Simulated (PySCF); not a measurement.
# C2LaN2 (La(CN)2+): the cost of one run

Program: PySCF 2.14.0. Level of theory: PBE0, La def2-SVP with ECP46, C def2-SVP, N def2-SVP; scalar-relativistic core potentials, no spin–orbit coupling. These are calculated values, not measurements.

1 further run of the same task is left out (for a known fault of the program).

## Step 1: The system as given

5 atoms, charge 1, spin multiplicity 1.

Bond lengths: La1–C2 2.546 Å, La1–C4 2.546 Å, C2–N3 1.170 Å, C4–N5 1.170 Å. Angles: C2–La1–C4 131.8°, La1–C2–N3 180.0°, La1–C4–N5 180.0°.

Coordinates:

```xyz
5
C2LaN2
La    0.0000    0.0000    0.0000
C     2.3239    0.0000    1.0400
N     3.3918    0.0000    1.5179
C    -2.3239    0.0000    1.0400
N    -3.3918    0.0000    1.5179
```

Formal oxidation states: La +3.

## Step 2: SCF at the start, singlet

Contents of run.py (the lines that set the calculation):

```python
mol = gto.M(atom='''
La     0.00000     0.00000     0.00000
C      2.32390     0.00000     1.04000
N      3.39180     0.00000     1.51790
C     -2.32390     0.00000     1.04000
N     -3.39180     0.00000     1.51790''',
    basis={'La': 'def2-SVP', 'C': 'def2-SVP', 'N': 'def2-SVP'},
    ecp={'La': 'def2-SVP'},
    charge=1, spin=0)
mf = dft.RKS(mol, xc='PBE0')
mf.grids.atom_grid = (50, 194)  # f atoms: unpruned, at least (60, 302)
mf = mf.density_fit()  # fitting sets: La def2-universal-JKFIT, C def2-universal-JKFIT, N def2-universal-JKFIT
mf.conv_tol = 1e-08; mf.max_cycle = 55
mf.kernel(dm0)  # dm0: free metal ions and neutral atoms
```

Launch:

```sh
> OMP_NUM_THREADS=2 python run.py
```

What time and memory should one allow on 2 threads of Arm Neoverse V2, shared host?

About 1.8 s, with a peak of 0.43 GiB.
